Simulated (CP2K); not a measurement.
# GeH3OF (SMILES [OH][GeH2][F]) at MNDO

Aim: the energy change on altering one bond length of GeH3OF at MNDO, from 2 runs. 

The results are computed with CP2K 2026.2.

4 further runs of the same task are left out: 2 that didn't finish, 2 set aside as unsound or not needed.

## Step 1: The system as given

The species is GeH3OF (6 atoms), meant as a singlet with charge 0. As SMILES, `[OH][GeH2][F]`. The shape comes from GFN2-xTB, which is rough for such elements, and wasn't checked as a minimum. This is one conformer, not always the lowest.

Bond lengths: O1–Ge2 1.720 Å, Ge2–F3 1.718 Å, O1–H4 0.954 Å, Ge2–H5 1.498 Å, Ge2–H6 1.498 Å. Angles: O1–Ge2–F3 100.4°, O1–Ge2–H5 112.9°, O1–Ge2–H6 112.6°, F3–Ge2–H5 105.1°, F3–Ge2–H6 104.9°, Ge2–O1–H4 121.0°, H5–Ge2–H6 118.6°.

## Step 2: Energy and gradient at MNDO

mol.inp reads:

```
&GLOBAL
   PROJECT_NAME mol
   RUN_TYPE ENERGY_FORCE
   PRINT_LEVEL MEDIUM
&END GLOBAL

&FORCE_EVAL
   METHOD QUICKSTEP
   &DFT
      CHARGE 0
      MULTIPLICITY 1
      ! Quickstep
      &QS
         METHOD MNDO
         EPS_DEFAULT 1.0E-10
         &SE
            &COULOMB
               CUTOFF [angstrom] 50
               RC_RANGE [angstrom] 0
            &END COULOMB
            &EXCHANGE
               CUTOFF [angstrom] 50
               RC_RANGE [angstrom] 0
            &END EXCHANGE
         &END SE
      &END QS
      ! cluster boundary conditions
      &POISSON
         PERIODIC NONE
         POISSON_SOLVER ANALYTIC
      &END POISSON
      &SCF
         SCF_GUESS ATOMIC
         EPS_SCF 1.0E-06
         MAX_SCF 100
         &DIAGONALIZATION
            ALGORITHM STANDARD
         &END DIAGONALIZATION
         &MIXING
            METHOD DIRECT_P_MIXING
            ALPHA 0.4
         &END MIXING
      &END SCF
      &PRINT
         &MOMENTS
            PERIODIC F
            REFERENCE COM
            MAX_MOMENT 1
         &END MOMENTS
         &MO ON
            ENERGIES T
            OCCUPATION_NUMBERS T
            NDIGITS 6
            &EACH
               QS_SCF 0
            &END EACH
            ADD_LAST NUMERIC
         &END MO
         &HIRSHFELD OFF
         &END HIRSHFELD
      &END PRINT
   &END DFT
   &SUBSYS
      ! box in angstrom
      &CELL
         ABC [angstrom] 11 10.2 10.3
         PERIODIC NONE
      &END CELL
      &COORD
         UNIT bohr
         O     -2.0356319    -1.0389525    -0.9480189
         Ge     0.6558861     0.2768827     0.3104253
         F      2.2015687    -2.3962294     1.3139266
         H     -3.3118206    -0.0068975    -1.6926277
         H      2.3464729     1.4129293    -1.6550221
         H      0.1435247     1.7522485     2.6713168
      &END COORD
      &TOPOLOGY
         &CENTER_COORDINATES
         &END CENTER_COORDINATES
      &END TOPOLOGY
   &END SUBSYS
   ! extra output
   &PRINT
      &FORCES ON
      &END FORCES
   &END PRINT
&END FORCE_EVAL
```

On the command line:

```bash
$ OMP_NUM_THREADS=1 cp2k.psmp -i mol.inp -o mol.out
```

The program printed:

```text
CP2K| version string:                                       CP2K version 2026.2
[...]
 GLOBAL| Method name                                                        CP2K
[...]
 GLOBAL| Run type                                                   ENERGY_FORCE
[...]
                             - Atoms:                                          6
[...]
                             - Spherical basis functions:                     15
[...]
 Number of electrons:                                                         20
[...]
     1 P_Mix/Diag. 0.40E+00    0.0     0.64957066       -30.4321126362 -3.04E+01
[...]
    15 DIIS/Diag.  0.32E-06    0.0     0.00000062       -34.0242197508 -6.98E-11
  *** SCF run converged in    15 steps ***
  Core-core repulsion energy [eV]:                            918.81920615101387
  Core Hamiltonian energy [eV]:                             -1567.79437900612356
  Two-electron integral energy [eV]:                         -553.74186240732126
  Electronic energy [eV]:                                   -1844.66531020978437
  Total energy [eV]:                                         -925.84610405877027
  Atomic reference energy [eV]:                               920.58108550609222
  Heat of formation [kcal/mol]:                              -121.41422178949526
[...]
 SE_DIPOLE| Moment [Debye]          1.08123104      -3.52899085       0.86570093
 SE_DIPOLE| Derivative [a.u.]       0.00000000       0.00000000       0.00000000
 ENERGY| Total FORCE_EVAL ( QS ) energy [hartree]            -34.024219750798594
 FORCES| Atomic forces [hartree/bohr]
 FORCES|   Atom     x               y               z               |f|
 FORCES|      1 -5.79243885E-02  8.47901955E-03 -3.05107420E-02   6.60154068E-02
 FORCES|      2  4.46415092E-02  1.63805342E-02  2.17987861E-02   5.23103558E-02
 FORCES|      3  7.64627708E-03 -1.38413922E-02  4.83928929E-03   1.65368803E-02
 FORCES|      4  1.30920556E-02 -2.04670664E-02  8.52051013E-03   2.57468798E-02
 FORCES|      5 -4.87470318E-03  4.79747580E-03 -1.55710795E-04   6.84125361E-03
 FORCES|      6 -2.58075019E-03  4.65142895E-03 -4.49213271E-03   6.96242192E-03
 FORCES| Sum    -3.05311332E-16 -6.66133815E-16  2.22044605E-16
 FORCES| Total atomic force                                       7.65671650E-16
[...]
```

It took 1.1 s on 1 thread of Intel Xeon 6975P-C (Granite Rapids), shared host; peak memory 0.18 GiB.

## Step 3: The distorted shape

run.inp reads:

```
&FORCE_EVAL
 METHOD Quickstep
 &DFT
  CHARGE 0
  MULTIPLICITY 1
  &QS
   METHOD MNDO
   EPS_DEFAULT 1.0E-10
   &SE
    &COULOMB
     CUTOFF [angstrom] 50
     RC_RANGE [angstrom] 0
    &END COULOMB
    &EXCHANGE
     CUTOFF [angstrom] 50
     RC_RANGE [angstrom] 0
    &END EXCHANGE
   &END SE
  &END QS
  ! isolated system
  &POISSON
   PERIODIC NONE
   POISSON_SOLVER ANALYTIC
  &END POISSON
  ! self-consistent field
  &SCF
   SCF_GUESS ATOMIC
   EPS_SCF 1.0E-06
   MAX_SCF 100
   &DIAGONALIZATION
    ALGORITHM STANDARD
   &END DIAGONALIZATION
   &MIXING
    METHOD DIRECT_P_MIXING
    ALPHA 0.4
   &END MIXING
  &END SCF
  &PRINT
   &MOMENTS
    PERIODIC F
    REFERENCE COM
    MAX_MOMENT 1
   &END MOMENTS
   &MO ON
    ENERGIES T
    OCCUPATION_NUMBERS T
    NDIGITS 6
    &EACH
     QS_SCF 0
    &END EACH
    ADD_LAST NUMERIC
   &END MO
   &HIRSHFELD OFF
   &END HIRSHFELD
  &END PRINT
 &END DFT
 &SUBSYS
  &CELL
   ABC [angstrom] 11.7 10.2 10.7
   PERIODIC NONE
  &END CELL
  &COORD
   UNIT bohr
   O     -0.7593864    -2.0710529    -0.2033780
   Ge     1.9321316    -0.7552177     1.0550662
   F      3.4778142    -3.4283298     2.0585675
   H     -3.3118206    -0.0068975    -1.6926277
   H      3.6227184     0.3808289    -0.9103812
   H      1.4197701     0.7201482     3.4159578
  &END COORD
  &TOPOLOGY
   &CENTER_COORDINATES
   &END CENTER_COORDINATES
  &END TOPOLOGY
 &END SUBSYS
 ! extra output
 &PRINT
  &FORCES ON
  &END FORCES
 &END PRINT
&END FORCE_EVAL

&GLOBAL
 PROJECT run
 RUN_TYPE ENERGY_FORCE
 PRINT_LEVEL MEDIUM
&END GLOBAL
```

On the command line:

```bash
$ OMP_NUM_THREADS=1 cp2k.psmp run.inp > run.out
```

The program printed:

```text
CP2K| version string:                                       CP2K version 2026.2
[...]
 GLOBAL| Method name                                                        CP2K
[...]
 GLOBAL| Run type                                                   ENERGY_FORCE
[...]
                             - Atoms:                                          6
[...]
                             - Spherical basis functions:                     15
[...]
 Number of electrons:                                                         20
[...]
     1 P_Mix/Diag. 0.40E+00    0.0     0.92277974       -30.7283910251 -3.07E+01
[...]
    19 DIIS/Diag.  0.26E-06    0.0     0.00000037       -33.7810694256 -9.24E-13
  *** SCF run converged in    19 steps ***
  Core-core repulsion energy [eV]:                            877.76312185515417
  Core Hamiltonian energy [eV]:                             -1558.33409410006834
  Two-electron integral energy [eV]:                         -477.31734995979889
  Electronic energy [eV]:                                   -1796.99276907996773
  Total energy [eV]:                                         -919.22964722481368
  Atomic reference energy [eV]:                               920.58108550609222
  Heat of formation [kcal/mol]:                                31.16490959647329
[...]
 SE_DIPOLE| Moment [Debye]          2.38260836      -4.08450034       1.58035972
 SE_DIPOLE| Derivative [a.u.]       0.00000000       0.00000000       0.00000000
 ENERGY| Total FORCE_EVAL ( QS ) energy [hartree]            -33.781069425594083
 FORCES| Atomic forces [hartree/bohr]
 FORCES|   Atom     x               y               z               |f|
 FORCES|      1 -1.02626653E-01  3.72466929E-02 -5.59143893E-02   1.22661995E-01
 FORCES|      2  3.17494254E-02  2.10345825E-02  1.48042491E-02   4.08612954E-02
 FORCES|      3  9.13946008E-03 -1.63619168E-02  5.80133539E-03   1.96188059E-02
 FORCES|      4  6.82433877E-02 -5.20543732E-02  3.95232537E-02   9.44928850E-02
 FORCES|      5 -4.08537296E-03  5.09656725E-03 -5.61785713E-04   6.55597995E-03
 FORCES|      6 -2.42024690E-03  5.03844746E-03 -3.65266310E-03   6.67723712E-03
 FORCES| Sum     2.91433544E-16 -3.60822483E-16 -1.11022302E-16
 FORCES| Total atomic force                                       4.76919623E-16
[...]
```

It took 0.97 s on 1 thread of Intel Xeon 6975P-C (Granite Rapids), shared host; peak memory 0.18 GiB.

## Step 4: Results

Level: MNDO.

| quantity | value |
| --- | --- |
| first shape: total energy | -34.02422 Eh |
| first shape: dipole moment | 3.79 D |
| first shape: HOMO energy | -11.64 eV |
| first shape: heat of formation at this unrelaxed shape | -121.4 kcal/mol |
| first shape: largest force on an atom | 3.395 eV/Å |
| distorted shape: total energy | -33.78107 Eh |
| distorted shape: dipole moment | 4.99 D |
| distorted shape: HOMO energy | -11.01 eV |
| distorted shape: heat of formation at this unrelaxed shape | 31.2 kcal/mol |
| distorted shape: largest force on an atom | 6.308 eV/Å |
| energy change with the O1–H4 bond stretched from 0.954 to 1.908 Å | 6.616 eV |

**Reading.** One bond (distorted shape) is far stretched, which a spin-restricted single reference describes badly. With the O1–H4 bond stretched from 0.954 to 1.908 Å the energy rises by 6.62 eV (153 kcal/mol). The first shape isn't relaxed at this level, so the change isn't measured from a minimum. A restricted reference can't describe the breaking bond well at this length. The largest force (first shape) is 3.39 eV/Å: the shape isn't a stationary point for this species at this level.
